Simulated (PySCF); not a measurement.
# C8H8B−: a tour of settings

Which settings matter for C8H8B− (`CC#Cc1cc[bH-]cc1`)?

Programs: PySCF 2.14.0, with density-fitted response routines of our own. Each step states its level of theory. These are calculated values for one molecule in the gas phase, unless marked as measured. Atoms count from 0, in the outputs and in this text.

1 further run of the same task is left out (set aside as unsound or not needed).

## Step 1: The starting structure

17 atoms, charge -1, multiplicity 1; geometry from: GFN2-xTB.

Bonds of the start (Å): C0–C1 1.45, C1–C2 1.21, C2–C3 1.41, C3–C4 1.41, C4–C5 1.37, C5–B6 1.51, B6–C7 1.51, C7–C8 1.37, C8–C3 1.41, C0–H9 1.09, C0–H10 1.09, C0–H11 1.10, C4–H12 1.09, C5–H13 1.10, B6–H14 1.20, C7–H15 1.10, C8–H16 1.09.

## Step 2: Indirect couplings: KT2/LANL2DZ

What the job is given:

```
{"job": {"kind": "j", "xc": "KT2", "basis": "LANL2DZ", "scf": {"conv": 1e-15, "aux": "cc-pvdz-ri", "max_cycle": 58}}, "charge": -1, "multiplicity": 1}
C      3.839838     0.143322    -0.060070
C      2.389186     0.089321     0.033105
C      1.184754     0.044703     0.110325
C     -0.218553    -0.007642     0.201389
C     -0.886432    -1.231209     0.023826
C     -2.254464    -1.330567     0.100446
B     -3.096093    -0.113302     0.384478
C     -2.316440     1.163128     0.566926
C     -0.946104     1.164213     0.469978
H      4.275792    -0.831869     0.177237
H      4.243872     0.878895     0.642513
H      4.159860     0.423965    -1.069747
H     -0.266675    -2.109036    -0.180482
H     -2.670148    -2.332549    -0.055194
H     -4.292574    -0.157368     0.458699
H     -2.781281     2.132156     0.780686
H     -0.371537     2.085870     0.599254
```

Level: KT2/LANL2DZ indirect spin-spin coupling, non-relativistic, gas phase.

Command:

```bash
$ OMP_NUM_THREADS=1 python probes_run.py task.json out
```

The driver reads the jobs from task.json and runs them one after another.

Standard output:

```text
final grid: 143848 points
cycle   1  E = -340.4147363232  dE =  1.256e+00  |g| = 6.621e-01  |ddm| = 5.432e+00
cycle   2  E = -340.1542507725  dE =  2.605e-01  |g| = 1.094e+00  |ddm| = 3.176e+00
cycle   3  E = -340.5590020338  dE = -4.048e-01  |g| = 2.744e-01  |ddm| = 2.333e+00
cycle   4  E = -340.5844557489  dE = -2.545e-02  |g| = 7.127e-02  |ddm| = 4.888e-01
cycle   5  E = -340.5850587222  dE = -6.030e-04  |g| = 5.632e-02  |ddm| = 1.241e-01
cycle   6  E = -340.5858606088  dE = -8.019e-04  |g| = 1.823e-02  |ddm| = 8.126e-02
cycle   7  E = -340.5859634378  dE = -1.028e-04  |g| = 2.186e-03  |ddm| = 2.716e-02
cycle   8  E = -340.5859649429  dE = -1.505e-06  |g| = 6.554e-04  |ddm| = 4.177e-03
cycle   9  E = -340.5859650755  dE = -1.326e-07  |g| = 1.511e-04  |ddm| = 1.044e-03
cycle  10  E = -340.5859650824  dE = -6.938e-09  |g| = 2.070e-05  |ddm| = 2.612e-04
cycle  11  E = -340.5859650825  dE = -1.523e-10  |g| = 8.400e-06  |ddm| = 4.743e-05
cycle  12  E = -340.5859650826  dE = -2.183e-11  |g| = 2.688e-06  |ddm| = 1.651e-05
cycle  13  E = -340.5859650826  dE = -1.023e-12  |g| = 8.785e-07  |ddm| = 6.633e-06
cycle  14  E = -340.5859650826  dE = -2.615e-12  |g| = 2.123e-07  |ddm| = 1.475e-06
cycle  15  E = -340.5859650826  dE = -2.387e-12  |g| = 3.510e-07  |ddm| = 5.395e-07
cycle  16  E = -340.5859650826  dE =  2.615e-12  |g| = 7.222e-08  |ddm| = 4.339e-07
cycle  17  E = -340.5859650826  dE =  9.095e-13  |g| = 9.567e-09  |ddm| = 1.037e-07
cycle  18  E = -340.5859650826  dE =  7.958e-13  |g| = 8.184e-09  |ddm| = 1.888e-08
cycle  19  E = -340.5859650826  dE = -1.137e-13  |g| = 1.236e-08  |ddm| = 1.606e-08
cycle  20  E = -340.5859650826  dE = -9.095e-13  |g| = 1.074e-08  |ddm| = 1.090e-08
cycle  21  E = -340.5859650826  dE = -4.547e-13  |g| = 6.034e-09  |ddm| = 9.629e-09
cycle  22  E = -340.5859650826  dE = -1.251e-12  |g| = 1.587e-08  |ddm| = 2.376e-08
cycle  23  E = -340.5859650826  dE = -1.933e-12  |g| = 1.327e-08  |ddm| = 2.679e-08
cycle  24  E = -340.5859650826  dE =  2.046e-12  |g| = 1.209e-08  |ddm| = 2.001e-08
cycle  25  E = -340.5859650826  dE =  5.230e-12  |g| = 1.127e-08  |ddm| = 1.866e-08
cycle  26  E = -340.5859650826  dE = -6.366e-12  |g| = 7.979e-09  |ddm| = 5.098e-09
cycle  27  E = -340.5859650826  dE =  4.889e-12  |g| = 5.029e-09  |ddm| = 5.302e-09
cycle  28  E = -340.5859650826  dE = -1.478e-12  |g| = 3.143e-09  |ddm| = 7.103e-09
cycle  29  E = -340.5859650826  dE = -6.821e-13  |g| = 4.428e-09  |ddm| = 3.858e-09
cycle  30  E = -340.5859650826  dE = -3.524e-12  |g| = 4.081e-09  |ddm| = 1.497e-09
cycle  31  E = -340.5859650826  dE =  1.137e-13  |g| = 5.649e-09  |ddm| = 6.744e-09
cycle  32  E = -340.5859650826  dE =  6.025e-12  |g| = 5.798e-09  |ddm| = 5.651e-09
cycle  33  E = -340.5859650826  dE = -3.865e-12  |g| = 5.873e-09  |ddm| = 5.720e-09
cycle  34  E = -340.5859650826  dE =  4.434e-12  |g| = 3.015e-09  |ddm| = 7.154e-09
cycle  35  E = -340.5859650826  dE = -1.478e-12  |g| = 3.583e-09  |ddm| = 3.603e-09
cycle  36  E = -340.5859650826  dE = -3.865e-12  |g| = 3.800e-09  |ddm| = 1.301e-09
cycle  37  E = -340.5859650826  dE =  4.434e-12  |g| = 2.869e-09  |ddm| = 2.053e-09
cycle  38  E = -340.5859650826  dE = -2.842e-12  |g| = 2.446e-09  |ddm| = 2.419e-09
cycle  39  E = -340.5859650826  dE = -9.095e-13  |g| = 2.463e-09  |ddm| = 1.735e-09
cycle  40  E = -340.5859650826  dE =  4.661e-12  |g| = 2.389e-09  |ddm| = 2.810e-09
cycle  41  E = -340.5859650826  dE = -4.320e-12  |g| = 2.766e-09  |ddm| = 2.523e-09
cycle  42  E = -340.5859650826  dE =  1.137e-12  |g| = 3.124e-09  |ddm| = 2.495e-09
cycle  43  E = -340.5859650826  dE = -5.343e-12  |g| = 2.421e-09  |ddm| = 1.940e-09
cycle  44  E = -340.5859650826  dE =  4.661e-12  |g| = 1.645e-09  |ddm| = 2.340e-09
cycle  45  E = -340.5859650826  dE = -9.095e-13  |g| = 1.630e-09  |ddm| = 1.930e-09
cycle  46  E = -340.5859650826  dE =  1.705e-12  |g| = 1.702e-09  |ddm| = 1.168e-09
cycle  47  E = -340.5859650826  dE = -1.251e-12  |g| = 1.693e-09  |ddm| = 9.733e-10
cycle  48  E = -340.5859650826  dE = -1.592e-12  |g| = 1.760e-09  |ddm| = 9.465e-10
cycle  49  E = -340.5859650826  dE =  6.821e-13  |g| = 1.555e-09  |ddm| = 1.240e-09
cycle  50  E = -340.5859650826  dE =  2.274e-12  |g| = 1.313e-09  |ddm| = 1.516e-09
cycle  51  E = -340.5859650826  dE =  0.000e+00  |g| = 1.253e-09  |ddm| = 1.615e-09
converged SCF energy = -340.5859650826

Indirect spin-spin couplings (Hz)
  i      j    bonds     total        FC       PSO       DSO        SD
  0 C    6 B    6     -0.339    -0.307     0.013    -0.044    -0.001
  0 C    9 H    1    144.062   142.578     0.810     0.673         -
  0 C   10 H    1    144.224   142.743     0.809     0.673         -
  0 C   11 H    1    144.928   143.454     0.804     0.671         -
  0 C   12 H    5      0.262     0.313     0.003    -0.054         -
  0 C   14 H    7      0.185     0.271     0.041    -0.127         -
  0 C   16 H    5      0.262     0.312     0.003    -0.054         -
  1 C    6 B    5      1.149     0.884     0.025    -0.066     0.305
  1 C    9 H    2    -14.008   -13.935     0.087    -0.159         -
  1 C   10 H    2    -14.008   -13.934     0.087    -0.161         -
  1 C   11 H    2    -14.029   -13.950     0.090    -0.169         -
  1 C   12 H    4     -1.160    -0.949    -0.186    -0.026         -
  1 C   13 H    5      0.470     0.578     0.097    -0.204         -
  1 C   14 H    6     -0.925    -0.789     0.049    -0.186         -
  1 C   15 H    5      0.472     0.580     0.096    -0.204         -
  1 C   16 H    4     -1.161    -0.949    -0.186    -0.026         -
  2 C    6 B    4     -1.497    -1.439     0.059    -0.066    -0.051
  2 C    9 H    3      6.523     6.641     0.239    -0.357         -
  2 C   10 H    3      6.430     6.551     0.237    -0.357         -
  2 C   11 H    3      5.991     6.123     0.227    -0.359         -
  2 C   12 H    3      5.761     5.558    -0.004     0.207         -
  2 C   13 H    4      0.796     0.909     0.136    -0.250         -
  2 C   14 H    5      0.872     0.983     0.109    -0.220         -
  2 C   15 H    4      0.795     0.909     0.136    -0.250         -
  2 C   16 H    3      5.764     5.561    -0.004     0.207         -
  3 C    6 B    3     11.296    10.303     0.292     0.018     0.683
  3 C    9 H    4     -2.302    -2.132    -0.007    -0.164         -
  3 C   10 H    4     -2.340    -2.171    -0.006    -0.163         -
  3 C   11 H    4     -2.530    -2.362    -0.006    -0.163         -
  3 C   12 H    2      0.926     1.879    -0.825    -0.128         -
  3 C   13 H    3      9.947    10.372    -0.013    -0.411         -
  3 C   14 H    4     -1.803    -1.664     0.112    -0.250         -
  3 C   15 H    3      9.941    10.366    -0.014    -0.412         -
  3 C   16 H    2      0.933     1.886    -0.825    -0.128         -
  4 C    6 B    2     -2.520    -2.471     0.125    -0.014    -0.160
  4 C    9 H    5      2.379     2.470    -0.034    -0.057         -
  4 C   10 H    5      2.102     2.222     0.036    -0.156         -
  4 C   11 H    5      1.357     1.466     0.006    -0.115         -
  4 C   12 H    1    163.111   161.726     0.311     1.074         -
  4 C   13 H    2     -2.579    -1.109    -1.215    -0.255         -
  4 C   14 H    3      6.967     7.190     0.105    -0.327         -
  4 C   15 H    4     -2.081    -1.826     0.127    -0.382         -
  4 C   16 H    3      5.835     6.258     0.034    -0.457         -
  5 C    6 B    1     61.042    63.495    -3.097     0.244     0.400
  5 C   10 H    6     -0.175    -0.073     0.048    -0.150         -
  5 C   11 H    6     -0.755    -0.659     0.037    -0.134         -
  5 C   12 H    2     -3.208    -1.735    -1.115    -0.358         -
  5 C   13 H    1    145.772   144.384     0.481     0.907         -
  5 C   14 H    2      0.445     1.160    -0.608    -0.106         -
  5 C   15 H    3      6.724     6.980     0.125    -0.381         -
  5 C   16 H    4     -2.099    -1.839     0.135    -0.394         -
  6 B    7 C    1     61.068    63.522    -3.097     0.244     0.400
  6 B    8 C    2     -2.521    -2.472     0.125    -0.014    -0.160
  6 B   10 H    7      0.249     0.374     0.043    -0.158    -0.010
  6 B   11 H    7      0.864     0.994     0.042    -0.157    -0.015
  6 B   12 H    3      5.236     5.716     0.120    -0.573    -0.027
  6 B   13 H    2     -1.094    -0.172    -0.537    -0.406     0.021
  6 B   14 H    1    121.864   121.460    -0.707     0.943     0.167
  6 B   15 H    2     -1.100    -0.178    -0.537    -0.406     0.021
  6 B   16 H    3      5.240     5.719     0.120    -0.573    -0.027
  7 C   11 H    6     -0.747    -0.652     0.035    -0.130         -
  7 C   12 H    4     -2.099    -1.839     0.135    -0.394         -
  7 C   13 H    3      6.720     6.976     0.125    -0.381         -
  7 C   14 H    2      0.457     1.172    -0.608    -0.107         -
  7 C   15 H    1    145.772   144.384     0.481     0.907         -
  7 C   16 H    2     -3.209    -1.735    -1.115    -0.358         -
  8 C    9 H    5      2.268     2.390     0.039    -0.161         -
  8 C   10 H    5      2.206     2.299    -0.031    -0.062         -
  8 C   11 H    5      1.369     1.476    -0.001    -0.105         -
  8 C   12 H    3      5.837     6.260     0.034    -0.457         -
  8 C   13 H    4     -2.080    -1.826     0.127    -0.382         -
  8 C   14 H    3      6.965     7.188     0.105    -0.327         -
  8 C   15 H    2     -2.567    -1.097    -1.215    -0.256         -
  8 C   16 H    1    163.127   161.742     0.310     1.075         -
  9 H   10 H    2    -21.474   -19.914     1.016    -2.575         -
  9 H   11 H    2    -20.905   -19.368     1.030    -2.567         -
  9 H   12 H    6     -0.317    -0.372    -0.121     0.175         -
  9 H   14 H    8     -0.534    -0.222     0.145    -0.456         -
  9 H   15 H    7     -0.262     0.145     0.186    -0.592         -
  9 H   16 H    6     -0.824    -0.388     0.170    -0.607         -
 10 H   11 H    2    -20.775   -19.242     1.033    -2.566         -
 10 H   12 H    6     -0.855    -0.438     0.158    -0.575         -
 10 H   13 H    7     -0.272     0.129     0.182    -0.582         -
 10 H   14 H    8     -0.639    -0.328     0.145    -0.456         -
 10 H   16 H    6     -0.395    -0.423    -0.105     0.134         -
 11 H   12 H    6     -0.908    -0.676     0.047    -0.280         -
 11 H   13 H    7     -0.282     0.063     0.146    -0.490         -
 11 H   14 H    8     -1.141    -0.831     0.143    -0.454         -
 11 H   15 H    7     -0.266     0.066     0.138    -0.470         -
 11 H   16 H    6     -0.863    -0.674     0.022    -0.210         -
 12 H   13 H    3     11.425    11.877    -0.306    -0.146         -
 12 H   14 H    4     -0.161     0.799     0.438    -1.399         -
 12 H   15 H    5     -0.442     0.719     0.520    -1.680         -
 12 H   16 H    4      0.477     1.681     0.577    -1.781         -
 13 H   14 H    3      5.205     5.573     0.019    -0.387         -
 13 H   15 H    4      0.428     1.535     0.498    -1.606         -
 13 H   16 H    5     -0.442     0.718     0.520    -1.680         -
 14 H   15 H    3      5.204     5.572     0.020    -0.388         -
 14 H   16 H    4     -0.161     0.800     0.438    -1.399         -
 15 H   16 H    3     11.423    11.875    -0.306    -0.146         -
```

It took 2.1 min on 1 thread, shared host.

The run ended normally, but its values are not to be used for the molecule: the fitting basis cc-pvdz-ri is not made for Coulomb and exchange fitting here.

## Step 3: Shielding tensors: PBE0/pcSseg-1

Same as in step 2 but for these lines:

```diff
@@ -1,4 +1,4 @@
-{"job": {"kind": "j", "xc": "KT2", "basis": "LANL2DZ", "scf": {"conv": 1e-15, "aux": "cc-pvdz-ri", "max_cycle": 58}}, "charge": -1, "multiplicity": 1}
+{"job": {"kind": "nmr", "xc": "PBE0", "basis": "pcSseg-1", "pop": true, "scf": {"max_cycle": 56}}, "charge": -1, "multiplicity": 1}
 C      3.839838     0.143322    -0.060070
-C      2.389186     0.089321     0.033105
+C      3.694773     0.137922    -0.050752
 C      1.184754     0.044703     0.110325
```

With the program's defaults for keys left out, this is: GIAO PBE0/pcSseg-1 NMR shielding, non-relativistic, gas phase.

Standard output:

```text
final grid: 143848 points
cycle   1  E = -267.2099071696  dE =  2.207e+01  |g| = 2.223e+00  |ddm| = 8.708e+01
cycle   2  E = -260.7725802608  dE =  6.437e+00  |g| = 3.462e+00  |ddm| = 8.251e+01
cycle   3  E = -266.7718534322  dE = -5.999e+00  |g| = 1.901e+00  |ddm| = 1.507e+02
cycle   4  E = -268.2150150652  dE = -1.443e+00  |g| = 3.850e-01  |ddm| = 8.930e+01
cycle   5  E = -266.0804070276  dE =  2.135e+00  |g| = 1.632e+00  |ddm| = 2.111e+01
cycle   6  E = -267.9505685949  dE = -1.870e+00  |g| = 9.164e-01  |ddm| = 9.845e+00
cycle   7  E = -268.1916817471  dE = -2.411e-01  |g| = 5.609e-01  |ddm| = 1.668e+00
cycle   8  E = -268.2329031606  dE = -4.122e-02  |g| = 4.567e-01  |ddm| = 7.440e+00
cycle   9  E = -268.3237491032  dE = -9.085e-02  |g| = 1.446e-01  |ddm| = 4.141e+00
cycle  10  E = -268.3340495439  dE = -1.030e-02  |g| = 4.514e-02  |ddm| = 1.478e+00
cycle  11  E = -268.3345958947  dE = -5.464e-04  |g| = 2.347e-02  |ddm| = 1.538e+00
cycle  12  E = -268.3348026445  dE = -2.067e-04  |g| = 7.371e-03  |ddm| = 2.100e-01
cycle  13  E = -268.3348288713  dE = -2.623e-05  |g| = 4.146e-03  |ddm| = 7.701e-02
cycle  14  E = -268.3348414657  dE = -1.259e-05  |g| = 2.796e-03  |ddm| = 6.016e-02
cycle  15  E = -268.3348472585  dE = -5.793e-06  |g| = 7.505e-04  |ddm| = 6.745e-02
cycle  16  E = -268.3348499323  dE = -2.674e-06  |g| = 6.870e-04  |ddm| = 5.943e-02
cycle  17  E = -268.3348509979  dE = -1.066e-06  |g| = 4.362e-04  |ddm| = 3.006e-02
cycle  18  E = -268.3348528774  dE = -1.880e-06  |g| = 4.992e-04  |ddm| = 5.451e-02
cycle  19  E = -268.3348531822  dE = -3.048e-07  |g| = 4.547e-04  |ddm| = 1.850e-02
cycle  20  E = -268.3348539731  dE = -7.909e-07  |g| = 2.537e-04  |ddm| = 4.744e-02
cycle  21  E = -268.3348540977  dE = -1.246e-07  |g| = 6.361e-05  |ddm| = 2.127e-02
cycle  22  E = -268.3348540971  dE =  6.012e-10  |g| = 7.568e-05  |ddm| = 8.647e-03
cycle  23  E = -268.3348541006  dE = -3.550e-09  |g| = 1.617e-05  |ddm| = 2.559e-03
cycle  24  E = -268.3348541008  dE = -2.387e-10  |g| = 9.072e-06  |ddm| = 2.313e-03
converged SCF energy = -268.3348541008

GIAO shielding tensors (ppm)
atom      isotropic    diamagn.    paramagn.     s11        s22        s33       span
  0 C      387.467     406.926     -19.459    164.835    244.721    752.845    588.009
  1 C      394.631     414.601     -19.970    150.820    226.091    806.981    656.161
  2 C     -602.627     255.288    -857.915   -988.524   -499.423   -319.935    668.589
  3 C       19.237     257.979    -238.742   -104.451     48.475    113.686    218.136
  4 C       57.451     248.409    -190.958    -53.872     48.915    177.308    231.180
  5 C       49.604     252.694    -203.089    -71.795     32.925    187.684    259.479
  6 B       62.700     190.842    -128.143     13.952     37.652    136.496    122.545
  7 C       46.342     252.780    -206.439    -78.116     29.409    187.732    265.848
  8 C       47.797     248.204    -200.407    -80.471     45.911    177.951    258.422
  9 H       26.451      36.154      -9.703     17.480     22.443     39.430     21.951
 10 H       27.047      37.558     -10.511     18.227     24.932     37.983     19.756
 11 H       26.689      35.546      -8.857     16.688     24.956     38.422     21.733
 12 H       24.577      30.058      -5.481     21.867     23.120     28.743      6.877
 13 H       24.539      28.534      -3.994     22.491     23.700     27.427      4.936
 14 H       25.796      28.525      -2.728     23.830     25.785     27.773      3.943
 15 H       24.274      28.454      -4.181     21.806     23.621     27.394      5.588
 16 H       24.186      29.992      -5.806     21.448     22.570     28.542      7.094
```

It took 2 min on 1 thread, shared host.

The run ended normally, but its values are not to be used for the molecule: one atom of the first bond was moved so that the bond is 0.1 times as long.

(Continued in part 2 of 2.)
